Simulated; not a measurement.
# SnGeO2: properties of a relaxed candidate, part 3 of 4

This session takes a relaxed cell of SnGeO2 and sets out to fit an equation of state.

DFT PBE, scalar-relativistic, plane waves, PAW. Earlier steps stand in the parts before.

## (7) Volume × 1.06

Input file input.yaml:

```yaml
crystal:
  lattice:
    - [3.7950126352, 0.0, 0.0]
    - [0.0, 3.7950126352, 0.0]
    - [0.0, 0.0, 4.9710824028]
  atoms:
    - { symbol: Sn, position: [0.5, 0.5, 0.2344645411] }
    - { symbol: Ge, position: [0.0, 0.0, 0.787759498] }
    - { symbol: O, position: [0.0, 0.5, 0.9888874805] }
    - { symbol: O, position: [0.5, 0.0, 0.9888874805] }
basis:
  ecutwfc: 420
kpoints:
  mp_grid: { grid: [8, 8, 6] }
hamiltonian:
  xc: pbe
scf:
  occupations: { method: gaussian, width: 0.02 }
output:
  forces: true
  stress: true
  eigenvalues: true
relax:
  adjacent_minimum: "off"
  f_tol: 0.01
  max_steps: 30
  cell: { stress_tol: 0.1, fix: [volume] }
```

Run with:

```console
$ dft run input.yaml --threads 1 --pin off --max-ram 3072MiB --backend cpu --events-out ev --progress --plain --runs-dir out
```

What it wrote:

```text
Warning: RAYON_NUM_THREADS=1 ignored (pool sized by the plan → 1); use --threads N
Engine: dft, aarch64-unknown-linux-gnu
Pseudopotentials: kind: paw
Pseudopotential: Sn, paw, valence charge 14, recommended cutoff 420 eV (normal), Sn.paw
Pseudopotential: Ge, paw, valence charge 14, recommended cutoff 420 eV (normal), Ge.paw
Pseudopotential: O, paw, valence charge 6, recommended cutoff 420 eV (normal), O.paw
Functional definition: PBE
  parameter kappa = 0.804
  parameter beta = 0.06672455060314922
  exchange = pbe_x(kappa = kappa, mu = beta*pi^2/3)
  correlation = pbe_c(beta = beta)
Crystal: 4 atoms, lattice volume = 71.594 Å³
Basis set: ecut = 420 eV, 1401 PW (Γ), exchange–correlation on 54×54×72 points (8 copies of the dense FFT grid, shifted against one another)
Bands: 24, of which v1, the nominal top of the filled ones, is band 20 counted from 1 (19 counted from 0)
Symmetry: 8 space group operations
Space group: P4mm (ITA 99), of the structure as read, at distance tolerance 4.2e-5 Å
k-points: 60 of 384 (time reversal used)
Non-local potential: Sn, projectors of the file, l = 0: 2, l = 1: 2, l = 2: 2, l = 3: 2
Non-local potential: Ge, projectors of the file, l = 0: 2, l = 1: 2, l = 2: 3, l = 3: 1
Non-local potential: O, projectors of the file, l = 0: 2, l = 1: 2, l = 2: 1
PAW form: soft (Blöchl's): semilocal exchange-correlation on the pseudo side does not see the compensation charge
PAW one-centre angular grid: Sn, 590 points (default); XC on 64 Gauss nodes
PAW one-centre angular grid: Ge, 590 points (default); XC on 64 Gauss nodes
PAW one-centre angular grid: O, 110 points (default); XC on 64 Gauss nodes
Initial density: superposition of atomic densities (neutral atoms: chi_scale 0, normalization atom), corrected by the library's trained network
Initial wavefunctions: pseudopotential atomic-orbital guess
Functional: x = pbe(κ = 0.804, μ = 0.2195149727645171), c = pbe(β = 0.06672455060314922)
SCF iter   1: F=—  HF=-11453.670173 eV  |F-HF|=—  |Δ(HF+E_count)|=         —  Δρ=1.79e-3  dr2=1.64e-3  ethr=1.77e-3  ⟨swp⟩=6.2  Hψ=6594  notcnv=0
preconditioner: auto → Resta (q_TF=auto, 2.476 Å⁻¹)  ε∞=3.2  [insulator: Δε(μ)=1.226 eV  Ē_g=18.770 eV  σ=0.020 eV  W_gap=1.00  n_scr=18 (ndim 8)  ℏωp=27.8 eV  f_vac=0.048  D(μ)=0.00/eV (n_scr^D=0)  ε∞_Penn≈3.2]
SCF iter   2: F=—  HF=-11453.669752 eV  |F-HF|=—  |Δ(HF+E_count)|=   4.22e-4  Δρ=1.09e-3  dr2=6.85e-4  ethr=4.11e-6  ⟨swp⟩=2.0  Hψ=3361  notcnv=0
SCF iter   3: F=—  HF=-11453.670131 eV  |F-HF|=—  |Δ(HF+E_count)|=   3.80e-4  Δρ=6.21e-4  dr2=2.22e-4  ethr=1.71e-6  ⟨swp⟩=2.0  Hψ=2877  notcnv=0
SCF iter   4: F=—  HF=-11453.670119 eV  |F-HF|=—  |Δ(HF+E_count)|=   1.27e-5  Δρ=1.91e-4  dr2=1.34e-5  ethr=5.54e-7  ⟨swp⟩=2.0  Hψ=2638  notcnv=0
SCF iter   5: F=—  HF=-11453.670148 eV  |F-HF|=—  |Δ(HF+E_count)|=   2.90e-5  Δρ=9.76e-5  dr2=6.47e-6  ethr=3.35e-8  ⟨swp⟩=2.0  Hψ=2637  notcnv=0
SCF iter   6: F=—  HF=-11453.670149 eV  |F-HF|=—  |Δ(HF+E_count)|=   1.06e-6  Δρ=2.83e-5  dr2=4.80e-7  ethr=1.62e-8  ⟨swp⟩=2.0  Hψ=2637  notcnv=0
SCF iter   7: F=-11453.670149 eV  HF=-11453.670149 eV  |F-HF|=9.89e-9  |Δ(HF+E_count)|=   7.50e-8  Δρ=7.56e-6  dr2=3.72e-8  ethr=2.50e-10  ⟨swp⟩=6.0  Hψ=6343  notcnv=0
SCF 1 converged in 7 iterations: F = -11453.670149 eV  dr2 = 3.72e-8
relax step   1: F+E_penalty+E_count = -11453.67014850 eV  Δ(F+E_penalty+E_count) = +0.000e0 eV  max|allowed force component| = 3.882e-1 eV/Å  Δτ_max = 0.0000 Å  P = -2.798 GPa  Ω = 71.594 Å³  fix = [volume]  reactions: volume -2.798 GPa  (7 SCF iters, dr2 threshold 1.00e-7 eV, accepted)
Basis set: ecut = 420 eV, 1393 PW (Γ), exchange–correlation on 54×54×72 points (8 copies of the dense FFT grid, shifted against one another)
Initial density: handed on by an earlier stage of this run
Initial wavefunctions: those handed on with the density
iter 1 solved again at ethr=1.15e-5 eV; its pass at ethr=3.10e-3 eV (dr2=4.58e-3 eV) is discarded
SCF iter   1: F=—  HF=-11453.681429 eV  |F-HF|=—  |Δ(HF+E_count)|=         —  Δρ=3.33e-3  dr2=4.68e-3  ethr=1.15e-5  ⟨swp⟩=2.2  Hψ=8406  notcnv=0
preconditioner: auto → Resta (q_TF=auto, 2.476 Å⁻¹)  ε∞=3.2  [insulator: Δε(μ)=1.387 eV  Ē_g=18.925 eV  σ=0.020 eV  W_gap=1.00  n_scr=18 (ndim 8)  ℏωp=27.8 eV  f_vac=0.048  D(μ)=0.00/eV (n_scr^D=0)  ε∞_Penn≈3.2]
SCF iter   2: F=—  HF=-11453.680509 eV  |F-HF|=—  |Δ(HF+E_count)|=   9.19e-4  Δρ=1.49e-3  dr2=1.28e-3  ethr=1.15e-5  ⟨swp⟩=2.8  Hψ=2553  notcnv=0
SCF iter   3: F=—  HF=-11453.680322 eV  |F-HF|=—  |Δ(HF+E_count)|=   1.88e-4  Δρ=8.71e-4  dr2=3.99e-4  ethr=3.20e-6  ⟨swp⟩=2.0  Hψ=1823  notcnv=0
SCF iter   4: F=—  HF=-11453.680299 eV  |F-HF|=—  |Δ(HF+E_count)|=   2.26e-5  Δρ=1.50e-4  dr2=1.53e-5  ethr=9.98e-7  ⟨swp⟩=2.0  Hψ=2039  notcnv=0
SCF iter   5: F=—  HF=-11453.680304 eV  |F-HF|=—  |Δ(HF+E_count)|=   5.15e-6  Δρ=5.77e-5  dr2=2.38e-6  ethr=3.82e-8  ⟨swp⟩=2.0  Hψ=2639  notcnv=0
SCF iter   6: F=-11453.680307 eV  HF=-11453.680306 eV  |F-HF|=3.56e-7  |Δ(HF+E_count)|=   2.16e-6  Δρ=2.11e-5  dr2=3.55e-7  ethr=1.00e-9  ⟨swp⟩=6.0  Hψ=6572  notcnv=0
SCF 2 converged in 6 iterations: F = -11453.680307 eV  dr2 = 3.55e-7
relax step   2: F+E_penalty+E_count = -11453.68030658 eV  Δ(F+E_penalty+E_count) = -1.016e-2 eV  max|allowed force component| = 1.569e-1 eV/Å  Δτ_max = 0.0353 Å  P = -0.873 GPa  Ω = 71.594 Å³  energy of the carried Pulay correction = +1.197e-16 eV  fix = [volume]  reactions: volume -0.873 GPa  (6 SCF iters, dr2 threshold 4.00e-7 eV, accepted)
iter 1 solved again at ethr=5.91e-7 eV; its pass at ethr=3.10e-3 eV (dr2=2.37e-4 eV) is discarded
SCF iter   1: F=—  HF=-11453.682533 eV  |F-HF|=—  |Δ(HF+E_count)|=         —  Δρ=8.91e-4  dr2=2.60e-4  ethr=5.91e-7  ⟨swp⟩=2.6  Hψ=8400  notcnv=0
preconditioner: auto → Resta (q_TF=auto, 2.476 Å⁻¹)  ε∞=3.2  [insulator: Δε(μ)=1.328 eV  Ē_g=18.887 eV  σ=0.020 eV  W_gap=1.00  n_scr=18 (ndim 8)  ℏωp=27.8 eV  f_vac=0.050  D(μ)=0.00/eV (n_scr^D=0)  ε∞_Penn≈3.2]
SCF iter   2: F=—  HF=-11453.682529 eV  |F-HF|=—  |Δ(HF+E_count)|=   3.83e-6  Δρ=4.29e-4  dr2=6.08e-5  ethr=5.91e-7  ⟨swp⟩=2.9  Hψ=2518  notcnv=0
SCF iter   3: F=—  HF=-11453.682533 eV  |F-HF|=—  |Δ(HF+E_count)|=   4.80e-6  Δρ=1.09e-4  dr2=7.13e-6  ethr=1.52e-7  ⟨swp⟩=3.0  Hψ=2683  notcnv=0
SCF iter   4: F=—  HF=-11453.682535 eV  |F-HF|=—  |Δ(HF+E_count)|=   1.37e-6  Δρ=6.64e-5  dr2=2.90e-6  ethr=1.78e-8  ⟨swp⟩=2.0  Hψ=2040  notcnv=0
SCF iter   5: F=-11453.682535 eV  HF=-11453.682535 eV  |F-HF|=7.81e-8  |Δ(HF+E_count)|=   6.55e-8  Δρ=1.45e-5  dr2=1.56e-7  ethr=1.00e-9  ⟨swp⟩=3.7  Hψ=5543  notcnv=0
SCF 3 converged in 5 iterations: F = -11453.682535 eV  dr2 = 1.56e-7
relax step   3: F+E_penalty+E_count = -11453.68253487 eV  Δ(F+E_penalty+E_count) = -2.228e-3 eV  max|allowed force component| = 2.139e-2 eV/Å  Δτ_max = 0.0053 Å  P = -0.998 GPa  Ω = 71.594 Å³  energy of the carried Pulay correction = +1.197e-16 eV  fix = [volume]  reactions: volume -0.998 GPa  (5 SCF iters, dr2 threshold 4.00e-7 eV, accepted)
iter 1 solved again at ethr=4.77e-8 eV; its pass at ethr=3.10e-3 eV (dr2=1.91e-5 eV) is discarded
SCF iter   1: F=—  HF=-11453.682632 eV  |F-HF|=—  |Δ(HF+E_count)|=         —  Δρ=2.11e-4  dr2=2.07e-5  ethr=4.77e-8  ⟨swp⟩=3.0  Hψ=8266  notcnv=0
preconditioner: auto → Resta (q_TF=auto, 2.476 Å⁻¹)  ε∞=3.2  [insulator: Δε(μ)=1.327 eV  Ē_g=18.893 eV  σ=0.020 eV  W_gap=1.00  n_scr=18 (ndim 8)  ℏωp=27.8 eV  f_vac=0.050  D(μ)=0.00/eV (n_scr^D=0)  ε∞_Penn≈3.2]
SCF iter   2: F=—  HF=-11453.682665 eV  |F-HF|=—  |Δ(HF+E_count)|=   3.29e-5  Δρ=1.04e-4  dr2=6.18e-6  ethr=4.77e-8  ⟨swp⟩=2.1  Hψ=2107  notcnv=0
SCF iter   3: F=—  HF=-11453.682667 eV  |F-HF|=—  |Δ(HF+E_count)|=   1.63e-6  Δρ=6.45e-5  dr2=2.64e-6  ethr=1.54e-8  ⟨swp⟩=2.2  Hψ=2081  notcnv=0
SCF iter   4: F=—  HF=-11453.682667 eV  |F-HF|=—  |Δ(HF+E_count)|=   2.64e-7  Δρ=1.42e-5  dr2=1.32e-7  ethr=6.60e-9  ⟨swp⟩=2.0  Hψ=1915  notcnv=0
SCF iter   5: F=-11453.682667 eV  HF=-11453.682667 eV  |F-HF|=1.86e-9  |Δ(HF+E_count)|=   1.15e-7  Δρ=4.52e-6  dr2=1.50e-8  ethr=1.27e-10  ⟨swp⟩=5.0  Hψ=5080  notcnv=0
SCF 4 converged in 5 iterations: F = -11453.682667 eV  dr2 = 1.50e-8
relax step   4: F+E_penalty+E_count = -11453.68266682 eV  Δ(F+E_penalty+E_count) = -1.319e-4 eV  max|allowed force component| = 1.234e-2 eV/Å  Δτ_max = 0.0010 Å  P = -0.928 GPa  Ω = 71.594 Å³  fix = [volume]  reactions: volume -0.928 GPa  (5 SCF iters, dr2 threshold 5.08e-8 eV, accepted)
iter 1 solved again at ethr=6.29e-9 eV; its pass at ethr=3.10e-3 eV (dr2=2.51e-6 eV) is discarded
SCF iter   1: F=—  HF=-11453.682643 eV  |F-HF|=—  |Δ(HF+E_count)|=         —  Δρ=7.40e-5  dr2=2.60e-6  ethr=6.29e-9  ⟨swp⟩=2.0  Hψ=6681  notcnv=0
preconditioner: auto → Resta (q_TF=auto, 2.476 Å⁻¹)  ε∞=3.2  [insulator: Δε(μ)=1.328 eV  Ē_g=18.893 eV  σ=0.020 eV  W_gap=1.00  n_scr=18 (ndim 8)  ℏωp=27.8 eV  f_vac=0.050  D(μ)=0.00/eV (n_scr^D=0)  ε∞_Penn≈3.2]
SCF iter   2: F=—  HF=-11453.682677 eV  |F-HF|=—  |Δ(HF+E_count)|=   3.41e-5  Δρ=3.72e-5  dr2=6.29e-7  ethr=6.29e-9  ⟨swp⟩=2.0  Hψ=2222  notcnv=0
SCF iter   3: F=—  HF=-11453.682677 eV  |F-HF|=—  |Δ(HF+E_count)|=   3.28e-8  Δρ=8.10e-6  dr2=3.86e-8  ethr=1.57e-9  ⟨swp⟩=2.0  Hψ=2638  notcnv=0
SCF iter   4: F=—  HF=-11453.682677 eV  |F-HF|=—  |Δ(HF+E_count)|=   9.67e-9  Δρ=3.58e-6  dr2=9.79e-9  ethr=2.38e-11  ⟨swp⟩=5.1  Hψ=5632  notcnv=0
SCF iter   5: F=-11453.682677 eV  HF=-11453.682677 eV  |F-HF|=3.37e-9  |Δ(HF+E_count)|=   4.57e-9  Δρ=2.76e-6  dr2=5.00e-9  ethr=2.38e-11  ⟨swp⟩=4.9  Hψ=4925  notcnv=0
SCF 5 converged in 5 iterations: F = -11453.682677 eV  dr2 = 5.00e-9
relax step   5: F+E_penalty+E_count = -11453.68267678 eV  Δ(F+E_penalty+E_count) = -9.962e-6 eV  max|allowed force component| = 1.656e-3 eV/Å  Δτ_max = 0.0009 Å  P = -0.920 GPa  Ω = 71.594 Å³  energy of the carried Pulay correction = +5.984e-17 eV  fix = [volume]  reactions: volume -0.920 GPa  (5 SCF iters, dr2 threshold 9.51e-9 eV, accepted)
Initial wavefunctions: pseudopotential atomic-orbital guess (no wavefunctions were taken with the density)
iter 1 solved again at ethr=1.87e-7 eV; its pass at ethr=3.10e-3 eV (dr2=7.49e-5 eV) is discarded
SCF iter   1: F=—  HF=-11453.682460 eV  |F-HF|=—  |Δ(HF+E_count)|=         —  Δρ=2.29e-4  dr2=1.45e-6  ethr=1.87e-7  ⟨swp⟩=2.9  Hψ=9820  notcnv=0
preconditioner: auto → Resta (q_TF=auto, 2.476 Å⁻¹)  ε∞=3.2  [insulator: Δε(μ)=1.328 eV  Ē_g=18.893 eV  σ=0.020 eV  W_gap=1.00  n_scr=18 (ndim 8)  ℏωp=27.8 eV  f_vac=0.051  D(μ)=0.00/eV (n_scr^D=0)  ε∞_Penn≈3.2]
SCF iter   2: F=—  HF=-11453.682995 eV  |F-HF|=—  |Δ(HF+E_count)|=   5.36e-4  Δρ=1.16e-4  dr2=3.68e-7  ethr=3.62e-9  ⟨swp⟩=2.4  Hψ=2256  notcnv=0
SCF iter   3: F=—  HF=-11453.683168 eV  |F-HF|=—  |Δ(HF+E_count)|=   1.72e-4  Δρ=1.17e-5  dr2=7.17e-8  ethr=9.21e-10  ⟨swp⟩=2.0  Hψ=2040  notcnv=0
SCF iter   4: F=—  HF=-11453.683168 eV  |F-HF|=—  |Δ(HF+E_count)|=   2.31e-7  Δρ=1.74e-6  dr2=1.02e-9  ethr=1.79e-10  ⟨swp⟩=2.0  Hψ=1973  notcnv=0
SCF iter   5: F=-11453.683168 eV  HF=-11453.683168 eV  |F-HF|=3.75e-10  |Δ(HF+E_count)|=   2.31e-9  Δρ=6.00e-7  dr2=1.12e-10  ethr=1.00e-12  ⟨swp⟩=5.0  Hψ=5329  notcnv=0
SCF 6 converged in 5 iterations: F = -11453.683168 eV  dr2 = 1.12e-10
relax step   6: F+E_penalty+E_count = -11453.68316801 eV  Δ(F+E_penalty+E_count) = -4.912e-4 eV  max|allowed force component| = 1.429e-3 eV/Å  Δτ_max = 0.0000 Å  P = -0.905 GPa  Ω = 71.594 Å³  fix = [volume]  reactions: volume -0.905 GPa  stress off target by 7.54e-2 GPa on what of the cell is left free  SCF on the basis re-selected at this cell (its energy is not comparable with the rows above)  (5 SCF iters)
basis re-selected at this cell: Δ(F+E_penalty+E_count) = -4.912e-4 eV, ΔP = +0.015 GPa vs the last step (what re-selecting the basis moved, of the pressure what is left beyond the Pulay correction that the steps carried, after the strain that the cell walked since its last selection, with what the two solves' SCF thresholds leave and, on support functions, any second-order correction that the steps lacked; it is no measure of the basis error at this ecutwfc). This SCF's stress stands 7.54e-2 GPa from its target on what of the cell is left free (relax.cell.stress_tol is 1.00e-1 GPa) and its largest allowed force component is 1.43e-3 eV/Å (relax.f_tol is 1.00e-2 eV/Å): within both
SCF converged after 5 iterations
Free energy (F): -11453.683168 eV
Harris-Foulkes:  -11453.683168 eV  (|F-HF|=3.75e-10)
Internal energy: -11453.683168 eV  (E = F + TS)
E sigma→0 (E₀):  -11453.683168 eV
Fermi energy:    8.138212 eV
--- Per-component energies (eV) ---
  E_band       = -295.675831
  E_kinetic    = 644.682925
  E_local      = -4517.908785  (includes V_loc(G=0)·N_el)
  E_nonlocal   = 478.936091
  E_hartree    = 2088.559001
  E_xc         = -604.630803
  E_vxc        = -347.223469  (∫ρ·V_xc dr)
  E_paw        = -6467.881170  (= ΣΔE_a)
  E_vpaw       = -731.285865  (= ΣTr[D̂ρ^β])
  E_aug_tail   = 0.005098  (compensation charges beyond the density's cutoff)
  E_ewald      = -3075.445526
  E_smearing   = -0.000000  (= −TS)
  E_closure    = -0.000000  (closes the sum)
  Σ components = -11453.683168   (vs F -11453.683168, Δ=0.00e0)
--- Forces (eV/Å), atoms counted from 1 ---
  atom   1  Sn     0.00000000     0.00000000    -0.00142978
  atom   2  Ge    -0.00000000     0.00000000    -0.00115443
  atom   3  O      0.00000000     0.00000000     0.00129135
  atom   4  O     -0.00000000    -0.00000000     0.00129135
  max |Σ_I F_I| component: 1.51e-6 eV/Å
--- Stress (GPa, compression-positive) ---
       -0.943022       0.000000      -0.000000
        0.000000      -0.943022      -0.000000
       -0.000000      -0.000000      -0.829856
  P = ⅓ Tr σ = -0.9053 GPa (-9.053 kbar)
--- Band table (eV; the first three rows and the last of 60) ---
  k-point 0: bands = ["-16.9720", "-16.9076", "-16.8936", "-16.8936", "-16.8793", "-13.7016", "-13.4323", "-13.4103", "-13.4103", "-13.3859", "-12.1601", "-9.6040", "-0.0767", "1.6623", "1.6623", "1.7498", "4.6617", "4.9779", "4.9779", "7.2932", "9.7576", "11.6380", "13.1355", "13.1355"]
  k-point 1: bands = ["-16.9720", "-16.9076", "-16.8936", "-16.8936", "-16.8793", "-13.7014", "-13.4323", "-13.4105", "-13.4105", "-13.3859", "-12.1555", "-9.6042", "-0.4038", "1.6754", "1.6754", "2.2943", "4.6498", "4.9749", "4.9749", "7.1267", "9.4607", "11.7891", "12.2906", "12.2906"]
  k-point 2: bands = ["-16.9719", "-16.9076", "-16.8935", "-16.8935", "-16.8792", "-13.7012", "-13.4323", "-13.4109", "-13.4109", "-13.3858", "-12.1463", "-9.6046", "-0.8339", "1.7014", "1.7014", "3.2992", "4.6273", "4.9697", "4.9697", "6.5714", "9.1271", "11.6758", "11.6758", "11.7994"]
  k-point 59: bands = ["-16.9184", "-16.9184", "-16.9152", "-16.9148", "-16.8681", "-13.6121", "-13.6121", "-13.4710", "-13.4285", "-13.3431", "-10.5274", "-10.5274", "-1.8681", "-0.7191", "2.7170", "2.7170", "5.2448", "5.5887", "5.6440", "5.8156", "10.9241", "10.9241", "11.6404", "11.6404"]
--- Relaxed structure (5 steps of the walk, 5 accepted, 1 SCFs on fresh bases) ---
  F+E_penalty+E_count = -11453.68316801 eV   max|allowed force component| = 1.429e-3 eV/Å   (the final SCF, on the basis selected at the relaxed cell)
  cell:  # Å, volume = 71.5941 Å³
    - [3.766142593537878, 8.800984266682859e-35, -2.1122362240038862e-33]
    - [8.800984266682859e-35, 3.766142593537878, 0.0]
    - [-2.766815642801957e-33, 0.0, 5.047587964578533]
  atoms:
    - { symbol: Sn, position: [0.49999999999999994, 0.49999999999999994, 0.22853102775746037] }
    - { symbol: Ge, position: [3.869609204918694e-34, -2.0590230357872116e-84, 0.7926803078974435] }
    - { symbol: O, position: [1.3321605459556161e-34, 0.49999999999999994, 0.9893938322225477] }
    - { symbol: O, position: [0.49999999999999994, 1.3363823550460978e-51, 0.9893938322225477] }
```

Wall time 71 s (1 thread of Arm Neoverse V2, shared host); peak memory 0.42 GiB.

Relaxation path:

```
step  E - E(step 1) (eV/cell)  largest force component (eV/Å)  pressure (GPa)  volume (Å³)
   1                   0.0000                          0.3882           -2.80        71.59
   2                  -0.0102                          0.1569           -0.87        71.59
   3                  -0.0124                          0.0214           -1.00        71.59
   4                  -0.0125                          0.0123           -0.93        71.59
   5                  -0.0125                          0.0017           -0.92        71.59
   6                  -0.0130                          0.0014           -0.91        71.59
```

Step 1 is the start. Step 6 repeats the geometry before it on a plane-wave basis chosen anew for that cell, so its energy need not be comparable with the rows above.

|  | before | after | change |
| --- | --- | --- | --- |
| a (Å) | 3.795 | 3.766 | -0.8 % |
| b (Å) | 3.795 | 3.766 | -0.8 % |
| c (Å) | 4.971 | 5.048 | +1.5 % |
| volume (Å³/atom) | 17.90 | 17.90 | 0.0 % |
| shortest distance (Å) | 2.145 | 2.129 | -0.7 % |
| space group (0.01 Å) | P4mm | P4mm | same |

The run keeps the 8 symmetry operations of the start, so it could not have lowered the symmetry.

(Part 3 of 4 ends here.)
